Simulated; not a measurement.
# Be2Br3: a trial structure relaxed

Aim: relax Be2Br3 from this start, Zr3Ga2 type (P4/mbm, No. 127), and see where it ends.

Computed with an electronic-structure code (DFT PBE, scalar-relativistic, plane waves, PAW, unless a step's input says otherwise).

**1. Starting point**

Symmetry: P4/mbm, No. 127, tetragonal system. The conventional cell has a = 7.877 Å, b = 7.877 Å, c = 3.957 Å, α = 90.00°, β = 90.00°, γ = 90.00°. Be (site symmetry m2m) has 1 Be at 2.67 Å and 8 Br at 2.98 to 3.14 Å as nearest neighbours. Br (site symmetry 4/m) has 4 Be at 3.14 Å as nearest neighbours. Br (site symmetry m2m) is surrounded by 6 Be at 2.98 to 3.12 Å.

Structure file:

```
Be Br
1.0
     7.87700    0.00000    0.00000
     0.00000    7.87700    0.00000
     0.00000    0.00000    3.95726
Be Br
4 6
Direct
  0.38000 0.88000 0.00000
  0.12000 0.38000 0.00000
  0.62000 0.12000 0.00000
  0.88000 0.62000 0.00000
  0.00000 0.00000 0.00000
  0.50000 0.50000 0.00000
  0.18000 0.68000 0.50000
  0.32000 0.18000 0.50000
  0.82000 0.32000 0.50000
  0.68000 0.82000 0.50000
```

**2. A first look at the start**

input.yaml

```yaml
crystal:
  lattice:
    - [7.8770048685, 0.0, 0.0]
    - [0.0, 7.8770048685, 0.0]
    - [0.0, 0.0, 3.9572597598]
  atoms:
    - { symbol: Be, position: [0.38, 0.88, 0.0] }
    - { symbol: Be, position: [0.12, 0.38, 0.0] }
    - { symbol: Be, position: [0.62, 0.12, 0.0] }
    - { symbol: Be, position: [0.88, 0.62, 0.0] }
    - { symbol: Br, position: [0.0, 0.0, 0.0] }
    - { symbol: Br, position: [0.5, 0.5, 0.0] }
    - { symbol: Br, position: [0.18, 0.68, 0.5] }
    - { symbol: Br, position: [0.32, 0.18, 0.5] }
    - { symbol: Br, position: [0.82, 0.32, 0.5] }
    - { symbol: Br, position: [0.68, 0.82, 0.5] }
basis:
  ecutwfc: 420
kpoints:
  mp_grid: { grid: [2, 2, 4] }
hamiltonian:
  xc: pbe
scf:
  occupations: { method: gaussian, width: 0.1 }
  lower_state_search: "off"
output:
  forces: true
  stress: true
  eigenvalues: true
```

The run is started by

```sh
$ dft run input.yaml --threads 1 --pin off --max-ram 2560MiB --backend cpu --events-out ev --progress --plain --runs-dir out
```

Output, shortened:

```text
Warning: RAYON_NUM_THREADS=1 ignored (pool sized by the plan → 1); use --threads N
[...]
Pseudopotentials: kind: paw
Pseudopotential: Be, paw, valence charge 2, recommended cutoff 420 eV (normal), Be.paw
Pseudopotential: Br, paw, valence charge 7, recommended cutoff 420 eV (normal), Br.paw
Functional definition: PBE
[...]
Crystal: 10 atoms, lattice volume = 245.537 Å³
Basis set: ecut = 420 eV, 4853 PW (Γ), exchange–correlation on 108×108×54 points (8 copies of the dense FFT grid, shifted against one another)
Bands: 35, of which v1, the nominal top of the filled ones, is band 25 counted from 1 (24 counted from 0)
Symmetry: 16 space group operations
Space group: P4/mbm (ITA 127), of the structure as read, at distance tolerance 6.3e-5 Å
k-points: 9 of 16
[...]
SCF iter   1: F=—  HF=-17065.116854 eV  |F-HF|=—  |Δ(HF+E_count)|=         —  Δρ=3.33e-3  dr2=5.00e-2  ethr=1.77e-3  ⟨swp⟩=8.6  Hψ=1900  notcnv=0  defer=4
[...]
SCF iter   7: F=-17065.106546 eV  HF=-17065.106546 eV  |F-HF|=1.05e-8  |Δ(HF+E_count)|=   2.07e-7  Δρ=2.61e-6  dr2=2.77e-8  ethr=2.00e-10  ⟨swp⟩=9.2  Hψ=1792  notcnv=0
[...]
SCF converged after 7 iterations
Free energy (F): -17065.106546 eV
[...]
E sigma→0 (E₀):  -17065.075226 eV
Entropy (-TS):   -0.062641 eV (-6.264 meV/atom)
Fermi energy:    3.349494 eV
[...]
--- Forces (eV/Å), atoms counted from 1 ---
  atom   1  Be    -0.25144829    -0.25144829    -0.00000000
  atom   2  Be     0.25144829    -0.25144829     0.00000000
  atom   3  Be     0.25144829     0.25144829     0.00000000
  atom   4  Be    -0.25144829     0.25144829    -0.00000000
  atom   5  Br     0.00000000    -0.00000000    -0.00000000
  atom   6  Br    -0.00000000    -0.00000000     0.00000000
  atom   7  Br    -0.22145352    -0.22145352     0.00000000
  atom   8  Br     0.22145352    -0.22145352    -0.00000000
[...]
--- Stress (GPa, compression-positive) ---
       -8.502690       0.000000      -0.000000
        0.000000      -8.502690       0.000000
       -0.000000       0.000000      -3.385821
  P = ⅓ Tr σ = -6.7971 GPa (-67.971 kbar)
--- Band table (eV; the first three rows and the last of 9) ---
[...]
```

Run time: 6.1 s. Hardware: 1 thread of Arm Neoverse V1, shared host; peak memory 0.41 GiB.

From the probe: pressure -6.8 GPa, largest force 0.36 eV/Å, gap on this mesh none (metal). With stress or forces this large, a rough relaxation on a coarse mesh goes ahead of the careful one.

**3. Coarse relaxation**

Changes to input.yaml since step 2:

```diff
@@ -29 +29,6 @@
   eigenvalues: true
+relax:
+  adjacent_minimum: "off"
+  f_tol: 0.04
+  max_steps: 70
+  cell: { stress_tol: 0.4 }
```

The run is started by

```sh
$ dft run input.yaml --threads 1 --pin off --max-ram 2560MiB --backend cpu --events-out ev --progress --plain --runs-dir out
```

Output:

```text
Warning: RAYON_NUM_THREADS=1 ignored (pool sized by the plan → 1); use --threads N
Engine: dft, aarch64-unknown-linux-gnu
[... 4 set-up lines as earlier in the session ...]
  parameter kappa = 0.804
  parameter beta = 0.06672455060314922
  exchange = pbe_x(kappa = kappa, mu = beta*pi^2/3)
  correlation = pbe_c(beta = beta)
Crystal: 10 atoms, lattice volume = 245.537 Å³
Basis set: ecut = 420 eV, 4853 PW (Γ), exchange–correlation on 108×108×54 points (8 copies of the dense FFT grid, shifted against one another)
Bands: 35, of which v1, the nominal top of the filled ones, is band 25 counted from 1 (24 counted from 0)
[... 2 set-up lines as earlier in the session ...]
k-points: 9 of 16
Non-local potential: Be, projectors of the file, l = 0: 2, l = 1: 2, l = 2: 1
Non-local potential: Br, projectors of the file, l = 0: 2, l = 1: 2, l = 2: 2
PAW form: soft (Blöchl's): semilocal exchange-correlation on the pseudo side does not see the compensation charge
PAW one-centre angular grid: Be, 110 points (default); XC on 64 Gauss nodes
PAW one-centre angular grid: Br, 110 points (default); XC on 64 Gauss nodes
Initial density: superposition of atomic densities (neutral atoms: chi_scale 0, normalization atom), corrected by the library's trained network
Initial wavefunctions: pseudopotential atomic-orbital guess
Functional: x = pbe(κ = 0.804, μ = 0.2195149727645171), c = pbe(β = 0.06672455060314922)
SCF iter   1: F=—  HF=-17065.116854 eV  |F-HF|=—  |Δ(HF+E_count)|=         —  Δρ=3.33e-3  dr2=5.00e-2  ethr=1.77e-3  ⟨swp⟩=8.6  Hψ=1900  notcnv=0  defer=4
preconditioner: auto → Kerker (q_TF=auto, 2.093 Å⁻¹)  [metal: Δε(μ)=0.058 eV  Ē_g=8.009 eV  σ=0.100 eV  W_gap=0.32  n_scr=38 (ndim 8)  ℏωp=16.8 eV  f_vac=0.000  D(μ)=11.39/eV (n_scr^D=102)]
SCF iter   2: F=—  HF=-17065.109326 eV  |F-HF|=—  |Δ(HF+E_count)|=   7.53e-3  Δρ=1.92e-3  dr2=1.90e-2  ethr=9.99e-5  ⟨swp⟩=1.2  Hψ=390  notcnv=0  defer=5
SCF iter   3: F=—  HF=-17065.106449 eV  |F-HF|=—  |Δ(HF+E_count)|=   2.88e-3  Δρ=3.79e-4  dr2=3.89e-4  ethr=3.79e-5  ⟨swp⟩=3.0  Hψ=487  notcnv=0  defer=5
SCF iter   4: F=—  HF=-17065.106471 eV  |F-HF|=—  |Δ(HF+E_count)|=   2.20e-5  Δρ=1.21e-4  dr2=1.33e-4  ethr=7.77e-7  ⟨swp⟩=2.3  Hψ=505  notcnv=0  defer=5
SCF iter   5: F=—  HF=-17065.106447 eV  |F-HF|=—  |Δ(HF+E_count)|=   2.48e-5  Δρ=3.50e-5  dr2=4.87e-6  ethr=2.65e-7  ⟨swp⟩=2.8  Hψ=460  notcnv=0  defer=5
SCF iter   6: F=—  HF=-17065.106546 eV  |F-HF|=—  |Δ(HF+E_count)|=   9.97e-5  Δρ=1.03e-5  dr2=7.55e-7  ethr=9.75e-9  ⟨swp⟩=2.0  Hψ=476  notcnv=0  defer=5
SCF iter   7: F=-17065.106546 eV  HF=-17065.106546 eV  |F-HF|=1.05e-8  |Δ(HF+E_count)|=   2.07e-7  Δρ=2.60e-6  dr2=2.77e-8  ethr=2.00e-10  ⟨swp⟩=9.0  Hψ=1794  notcnv=0
SCF 1 converged in 7 iterations: F = -17065.106546 eV  dr2 = 2.77e-8
relax step   1: F+E_penalty+E_count = -17065.10654647 eV  Δ(F+E_penalty+E_count) = +0.000e0 eV  max|allowed force component| = 2.514e-1 eV/Å  Δτ_max = 0.0000 Å  P = -6.797 GPa  Ω = 245.537 Å³  (7 SCF iters, dr2 threshold 1.00e-7 eV, accepted)
Crystal: 10 atoms, lattice volume = 218.938 Å³
Basis set: ecut = 420 eV, 4245 PW (Γ), exchange–correlation on 108×108×54 points (8 copies of the dense FFT grid, shifted against one another)
Initial density: handed on by an earlier stage of this run
Initial wavefunctions: those handed on with the density
iter 1 solved again at ethr=1.28e-4 eV; its pass at ethr=3.10e-3 eV (dr2=6.40e-2 eV) is discarded
SCF iter   1: F=—  HF=-17066.458047 eV  |F-HF|=—  |Δ(HF+E_count)|=         —  Δρ=3.67e-3  dr2=6.37e-2  ethr=1.28e-4  ⟨swp⟩=1.4  Hψ=1882  notcnv=0
preconditioner: auto → Kerker (q_TF=auto, 2.133 Å⁻¹)  [metal: Δε(μ)=0.010 eV  Ē_g=8.539 eV  σ=0.100 eV  W_gap=0.06  n_scr=38 (ndim 8)  ℏωp=17.7 eV  f_vac=0.000  D(μ)=10.88/eV (n_scr^D=94)]
SCF iter   2: F=—  HF=-17066.449222 eV  |F-HF|=—  |Δ(HF+E_count)|=   8.83e-3  Δρ=2.23e-3  dr2=2.63e-2  ethr=1.27e-4  ⟨swp⟩=1.0  Hψ=315  notcnv=0
SCF iter   3: F=—  HF=-17066.443903 eV  |F-HF|=—  |Δ(HF+E_count)|=   5.32e-3  Δρ=4.42e-4  dr2=8.36e-4  ethr=5.26e-5  ⟨swp⟩=2.1  Hψ=460  notcnv=0
SCF iter   4: F=—  HF=-17066.443926 eV  |F-HF|=—  |Δ(HF+E_count)|=   2.27e-5  Δρ=1.38e-4  dr2=6.32e-5  ethr=1.67e-6  ⟨swp⟩=2.0  Hψ=533  notcnv=0
SCF iter   5: F=—  HF=-17066.443929 eV  |F-HF|=—  |Δ(HF+E_count)|=   2.73e-6  Δρ=4.56e-5  dr2=9.53e-6  ethr=1.26e-7  ⟨swp⟩=2.8  Hψ=542  notcnv=0
SCF iter   6: F=-17066.443931 eV  HF=-17066.443931 eV  |F-HF|=1.05e-7  |Δ(HF+E_count)|=   2.39e-6  Δρ=1.04e-5  dr2=3.43e-7  ethr=2.00e-9  ⟨swp⟩=6.2  Hψ=1738  notcnv=0
SCF 2 converged in 6 iterations: F = -17066.443931 eV  dr2 = 3.43e-7
relax step   2: F+E_penalty+E_count = -17066.44393135 eV  Δ(F+E_penalty+E_count) = -1.337e0 eV  max|allowed force component| = 2.817e-1 eV/Å  Δτ_max = 0.0683 Å  P = -4.858 GPa  Ω = 218.938 Å³  energy of the carried Pulay correction = +2.046e-3 eV  (6 SCF iters, dr2 threshold 1.00e-6 eV, accepted)
Crystal: 10 atoms, lattice volume = 194.032 Å³
Basis set: ecut = 420 eV, 3841 PW (Γ), exchange–correlation on 108×108×54 points (8 copies of the dense FFT grid, shifted against one another)
iter 1 solved again at ethr=3.48e-4 eV; its pass at ethr=3.10e-3 eV (dr2=1.74e-1 eV) is discarded
SCF iter   1: F=—  HF=-17067.417335 eV  |F-HF|=—  |Δ(HF+E_count)|=         —  Δρ=7.27e-3  dr2=1.75e-1  ethr=3.48e-4  ⟨swp⟩=1.2  Hψ=1949  notcnv=0
preconditioner: auto → Kerker (q_TF=auto, 2.176 Å⁻¹)  [metal: Δε(μ)=0.035 eV  Ē_g=9.279 eV  σ=0.100 eV  W_gap=0.19  n_scr=38 (ndim 8)  ℏωp=18.8 eV  f_vac=0.000  D(μ)=9.03/eV (n_scr^D=78)]
SCF iter   2: F=—  HF=-17067.385090 eV  |F-HF|=—  |Δ(HF+E_count)|=   3.22e-2  Δρ=4.10e-3  dr2=5.74e-2  ethr=3.48e-4  ⟨swp⟩=1.0  Hψ=315  notcnv=0
SCF iter   3: F=—  HF=-17067.372298 eV  |F-HF|=—  |Δ(HF+E_count)|=   1.28e-2  Δρ=8.39e-4  dr2=2.64e-3  ethr=1.15e-4  ⟨swp⟩=2.3  Hψ=475  notcnv=0
SCF iter   4: F=—  HF=-17067.371810 eV  |F-HF|=—  |Δ(HF+E_count)|=   4.88e-4  Δρ=2.13e-4  dr2=2.08e-4  ethr=5.28e-6  ⟨swp⟩=2.4  Hψ=524  notcnv=0
SCF iter   5: F=—  HF=-17067.372098 eV  |F-HF|=—  |Δ(HF+E_count)|=   2.88e-4  Δρ=8.01e-5  dr2=1.90e-5  ethr=4.15e-7  ⟨swp⟩=2.0  Hψ=464  notcnv=0
SCF iter   6: F=-17067.372101 eV  HF=-17067.372101 eV  |F-HF|=6.29e-8  |Δ(HF+E_count)|=   2.77e-6  Δρ=1.63e-5  dr2=7.63e-7  ethr=2.00e-9  ⟨swp⟩=7.2  Hψ=1890  notcnv=0
SCF 3 converged in 6 iterations: F = -17067.372101 eV  dr2 = 7.63e-7
relax step   3: F+E_penalty+E_count = -17067.37210064 eV  Δ(F+E_penalty+E_count) = -9.282e-1 eV  max|allowed force component| = 2.522e-1 eV/Å  Δτ_max = 0.1302 Å  P = -1.054 GPa  Ω = 194.032 Å³  energy of the carried Pulay correction = +4.186e-3 eV  (6 SCF iters, dr2 threshold 1.00e-6 eV, accepted)
[... from here on, the SCF cycles and remarks between the steps are left out ...]
relax step   4: F+E_penalty+E_count = -17067.52882488 eV  Δ(F+E_penalty+E_count) = -1.567e-1 eV  max|allowed force component| = 6.312e-1 eV/Å  Δτ_max = 0.1962 Å  P = +0.700 GPa  Ω = 188.639 Å³  energy of the carried Pulay correction = +4.682e-3 eV  (6 SCF iters, dr2 threshold 1.00e-6 eV, accepted)
relax step   5: F+E_penalty+E_count = -17068.16246670 eV  Δ(F+E_penalty+E_count) = -6.336e-1 eV  max|allowed force component| = 5.559e-1 eV/Å  Δτ_max = 0.1941 Å  P = +0.387 GPa  Ω = 190.420 Å³  energy of the carried Pulay correction = +4.517e-3 eV  (6 SCF iters, dr2 threshold 1.00e-6 eV, accepted)
relax step   6: F+E_penalty+E_count = -17068.85326826 eV  Δ(F+E_penalty+E_count) = -6.908e-1 eV  max|allowed force component| = 6.680e-1 eV/Å  Δτ_max = 0.1960 Å  P = +1.163 GPa  Ω = 191.870 Å³  energy of the carried Pulay correction = +4.384e-3 eV  (5 SCF iters, dr2 threshold 1.00e-6 eV, accepted)
relax step   7: F+E_penalty+E_count = -17069.62359629 eV  Δ(F+E_penalty+E_count) = -7.703e-1 eV  max|allowed force component| = 5.775e-1 eV/Å  Δτ_max = 0.1939 Å  P = +2.336 GPa  Ω = 195.461 Å³  energy of the carried Pulay correction = +4.057e-3 eV  (5 SCF iters, dr2 threshold 1.00e-6 eV, accepted)
relax step   8: F+E_penalty+E_count = -17070.25767442 eV  Δ(F+E_penalty+E_count) = -6.341e-1 eV  max|allowed force component| = 3.414e-1 eV/Å  Δτ_max = 0.1954 Å  P = +1.810 GPa  Ω = 206.539 Å³  energy of the carried Pulay correction = +3.082e-3 eV  (5 SCF iters, dr2 threshold 1.00e-6 eV, accepted)
relax step   9: F+E_penalty+E_count = -17070.55301250 eV  Δ(F+E_penalty+E_count) = -2.953e-1 eV  max|allowed force component| = 1.540e-1 eV/Å  Δτ_max = 0.2000 Å  P = +1.648 GPa  Ω = 210.214 Å³  energy of the carried Pulay correction = +2.769e-3 eV  (6 SCF iters, dr2 threshold 1.00e-6 eV, accepted)
relax step  10: F+E_penalty+E_count = -17070.68787479 eV  Δ(F+E_penalty+E_count) = -1.349e-1 eV  max|allowed force component| = 2.395e-2 eV/Å  Δτ_max = 0.1454 Å  P = -0.089 GPa  Ω = 230.497 Å³  energy of the carried Pulay correction = +1.128e-3 eV  (6 SCF iters, dr2 threshold 1.00e-6 eV, accepted)
Initial wavefunctions: pseudopotential atomic-orbital guess (no wavefunctions were taken with the density)
iter 1 solved again at ethr=1.71e-6 eV; its pass at ethr=3.10e-3 eV (dr2=8.56e-4 eV) is discarded
SCF iter   1: F=—  HF=-17070.686385 eV  |F-HF|=—  |Δ(HF+E_count)|=         —  Δρ=3.39e-5  dr2=8.53e-7  ethr=1.71e-6  ⟨swp⟩=3.1  Hψ=2658  notcnv=0
eigensolver tolerance schedule: the retry pair's looser diagonalisation over-reported the residual by 1002.48 of it (diagonalisation noise at 1.24 of the residual, at the tolerance the schedule requests for it); recorded, not acted on — ethr = c·dr2/N_el stays at c = 1.0e-1
preconditioner: auto → Kerker (q_TF=auto, 2.115 Å⁻¹)  [metal: Δε(μ)=0.032 eV  Ē_g=7.290 eV  σ=0.100 eV  W_gap=0.18  n_scr=38 (ndim 8)  ℏωp=15.1 eV  f_vac=0.000  D(μ)=9.51/eV (n_scr^D=78)]
SCF iter   2: F=—  HF=-17070.686543 eV  |F-HF|=—  |Δ(HF+E_count)|=   1.58e-4  Δρ=1.93e-5  dr2=3.95e-7  ethr=1.71e-9  ⟨swp⟩=3.1  Hψ=658  notcnv=0
SCF iter   3: F=—  HF=-17070.686544 eV  |F-HF|=—  |Δ(HF+E_count)|=   1.02e-6  Δρ=3.65e-6  dr2=7.11e-8  ethr=7.91e-10  ⟨swp⟩=2.1  Hψ=506  notcnv=0
SCF iter   4: F=—  HF=-17070.686544 eV  |F-HF|=—  |Δ(HF+E_count)|=   4.30e-8  Δρ=2.21e-6  dr2=1.79e-8  ethr=1.42e-10  ⟨swp⟩=2.0  Hψ=466  notcnv=0
SCF iter   5: F=-17070.686544 eV  HF=-17070.686544 eV  |F-HF|=1.38e-10  |Δ(HF+E_count)|=   1.11e-8  Δρ=3.94e-7  dr2=9.00e-10  ethr=1.28e-11  ⟨swp⟩=7.9  Hψ=1426  notcnv=0
SCF 11 converged in 5 iterations: F = -17070.686544 eV  dr2 = 9.00e-10
relax step  11: F+E_penalty+E_count = -17070.68654364 eV  Δ(F+E_penalty+E_count) = +1.331e-3 eV  max|allowed force component| = 2.399e-2 eV/Å  Δτ_max = 0.0000 Å  P = -0.087 GPa  Ω = 230.497 Å³  stress off target by 1.58e-1 GPa  SCF on the basis re-selected at this cell (its energy is not comparable with the rows above)  (5 SCF iters)
basis re-selected at this cell: Δ(F+E_penalty+E_count) = +1.331e-3 eV, ΔP = +0.002 GPa vs the last step (what re-selecting the basis moved, of the pressure what is left beyond the Pulay correction that the steps carried, after the strain that the cell walked since its last selection, with what the two solves' SCF thresholds leave and, on support functions, any second-order correction that the steps lacked; it is no measure of the basis error at this ecutwfc). This SCF's stress stands 1.58e-1 GPa from its target on what of the cell is left free (relax.cell.stress_tol is 4.00e-1 GPa) and its largest allowed force component is 2.40e-2 eV/Å (relax.f_tol is 4.00e-2 eV/Å): within both
SCF converged after 5 iterations
Free energy (F): -17070.686544 eV
Harris-Foulkes:  -17070.686544 eV  (|F-HF|=1.38e-10)
Internal energy: -17070.638999 eV  (E = F + TS)
E sigma→0 (E₀):  -17070.662771 eV
Entropy (-TS):   -0.047545 eV (-4.754 meV/atom)
Fermi energy:    5.692166 eV
--- Per-component energies (eV) ---
  E_band       = -110.348108
  E_kinetic    = 863.939953
  E_local      = -1332.426723  (includes V_loc(G=0)·N_el)
  E_nonlocal   = 440.881439
  E_hartree    = 342.212308
  E_xc         = -1655.872833
  E_vxc        = -691.827615  (∫ρ·V_xc dr)
  E_paw        = -13717.980725  (= ΣΔE_a)
  E_vpaw       = -75.340162  (= ΣTr[D̂ρ^β])
  E_aug_tail   = -0.000002  (compensation charges beyond the density's cutoff)
  E_ewald      = -2011.392417
  E_smearing   = -0.047545  (= −TS)
  E_closure    = -0.000000  (closes the sum)
  Σ components = -17070.686544   (vs F -17070.686544, Δ=0.00e0)
--- Forces (eV/Å), atoms counted from 1 ---
  atom   1  Be    -0.01575862    -0.01575862     0.00000000
  atom   2  Be     0.01575862    -0.01575862     0.00000000
  atom   3  Be     0.01575862     0.01575862    -0.00000000
  atom   4  Be    -0.01575862     0.01575862    -0.00000000
  atom   5  Br     0.00000000    -0.00000000    -0.00000000
  atom   6  Br    -0.00000000    -0.00000000     0.00000000
  atom   7  Br    -0.02399199    -0.02399199     0.00000000
  atom   8  Br     0.02399199    -0.02399199     0.00000000
  atom   9  Br     0.02399199     0.02399199    -0.00000000
  atom  10  Br    -0.02399199     0.02399199    -0.00000000
  max |Σ_I F_I| component: 4.16e-17 eV/Å
--- Stress (GPa, compression-positive) ---
       -0.158416      -0.000000       0.000000
       -0.000000      -0.158416      -0.000000
        0.000000      -0.000000       0.056937
  P = ⅓ Tr σ = -0.0866 GPa (-0.866 kbar)
--- Band table (eV; the first three rows and the last of 9) ---
  k-point 0: bands = ["-12.0489", "-11.6593", "-11.5535", "-11.5535", "-10.6219", "-10.3318", "-1.2695", "-1.2695", "-1.0991", "-0.8113", "-0.3954", "-0.3954", "-0.3650", "0.0650", "0.0650", "0.0793", "0.6034", "1.2318", "1.8729", "1.8729", "2.4921", "2.6124", "2.6124", "2.8623", "4.3869", "5.6991", "6.5279", "7.1448", "7.1448", "7.2498", "7.3158", "7.3158", "7.7043", "8.7071", "9.3024"]
  k-point 1: bands = ["-11.8779", "-11.5703", "-11.4604", "-11.4604", "-10.5444", "-10.3930", "-1.7905", "-1.7905", "-1.6686", "-1.3576", "-0.9006", "-0.7743", "-0.7743", "0.0252", "0.0891", "0.7488", "0.7488", "1.4543", "1.9855", "1.9855", "2.0353", "2.0353", "2.0899", "2.7020", "5.0715", "5.7043", "6.9399", "6.9399", "7.5815", "7.6951", "8.1774", "8.6944", "8.9906", "8.9906", "9.9361"]
  k-point 2: bands = ["-11.6676", "-11.4765", "-11.3619", "-11.3619", "-10.4951", "-10.4638", "-2.5467", "-2.5467", "-2.2782", "-2.0936", "-0.6751", "-0.4030", "-0.1158", "0.2982", "0.2982", "0.4585", "0.4585", "1.5518", "1.5518", "1.6144", "1.7131", "1.7578", "1.7578", "3.0942", "4.2003", "6.6482", "6.7319", "6.8146", "6.8146", "7.2184", "9.4670", "9.6868", "10.1493", "10.1493", "10.4380"]
  k-point 8: bands = ["-11.5693", "-11.5693", "-11.3672", "-11.3672", "-10.4788", "-10.4788", "-2.7540", "-2.7540", "-1.9563", "-1.9563", "-0.2915", "-0.2915", "-0.1858", "-0.1858", "0.4164", "0.4164", "1.1948", "1.1948", "1.3341", "1.3341", "1.6239", "1.6239", "2.4861", "2.4861", "5.2427", "5.2427", "6.3017", "6.3017", "6.9899", "6.9899", "9.4999", "9.4999", "10.3727", "10.3727", "10.7927"]
--- Relaxed structure (10 steps of the walk, 10 accepted, 1 SCFs on fresh bases) ---
  F+E_penalty+E_count = -17070.68654364 eV   max|allowed force component| = 2.399e-2 eV/Å   (the final SCF, on the basis selected at the relaxed cell)
  cell:  # Å, volume = 230.4973 Å³
    - [7.671202749356589, 2.0441360141502677e-33, 4.769686910018444e-34]
    - [3.497743846434903e-33, 7.671202749356589, -3.3122574303360825e-34]
    - [1.091594398043846e-33, -1.6640161155141643e-34, 3.916867086490005]
  atoms:
    - { symbol: Be, position: [0.2439273619476103, 0.7439273619476104, 9.990332000313897e-34] }
    - { symbol: Be, position: [0.25607263805238967, 0.2439273619476103, -1.893677339813583e-33] }
    - { symbol: Be, position: [0.7560726380523896, 0.25607263805238967, 4.163858217401488e-35] }
    - { symbol: Be, position: [0.7439273619476106, 0.7560726380523896, -7.72786234464906e-34] }
    - { symbol: Br, position: [-3.083167913326474e-19, -1.343380305092233e-18, 1.1330684137404607e-33] }
    - { symbol: Br, position: [0.5, 0.5, -1.8369318972463418e-33] }
    - { symbol: Br, position: [0.15325476949473554, 0.6532547694947356, 0.49999999999999994] }
    - { symbol: Br, position: [0.3467452305052645, 0.15325476949473554, 0.49999999999999994] }
    - { symbol: Br, position: [0.8467452305052643, 0.3467452305052645, 0.49999999999999994] }
    - { symbol: Br, position: [0.6532547694947356, 0.8467452305052643, 0.49999999999999994] }
```

Run time: 70 s. Hardware: 1 thread of Arm Neoverse V1, shared host; peak memory 0.44 GiB.

The steps of the relaxation:

```csv
step,energy from step 1 (eV/cell),largest force component (eV/Å),pressure (GPa),volume (Å³)
1,0.0000,0.2514,-6.80,245.54
2,-1.3374,0.2817,-4.86,218.94
3,-2.2656,0.2522,-1.05,194.03
4,-2.4223,0.6312,0.70,188.64
5,-3.0559,0.5559,0.39,190.42
6,-3.7467,0.6680,1.16,191.87
7,-4.5171,0.5775,2.34,195.46
8,-5.1511,0.3414,1.81,206.54
9,-5.4465,0.1540,1.65,210.21
10,-5.5813,0.0240,-0.09,230.50
11,-5.5800,0.0240,-0.09,230.50
```

Step 1 is the start. Step 11 repeats the geometry before it on a plane-wave basis chosen anew for that cell, so its energy need not be comparable with the rows above.

|  | before | after | change |
| --- | --- | --- | --- |
| a (Å) | 7.877 | 7.671 | -2.6 % |
| b (Å) | 7.877 | 7.671 | -2.6 % |
| c (Å) | 3.957 | 3.917 | -1.0 % |
| volume (Å³/atom) | 24.55 | 23.05 | -6.1 % |
| shortest distance (Å) | 2.674 | 2.192 | -18.0 % |
| space group (0.01 Å) | P4/mbm | P4/mbm | same |

Forces and stress were held to the start's 16 operations: a distortion of lower symmetry was not tested.

[end of part 1 of 2]
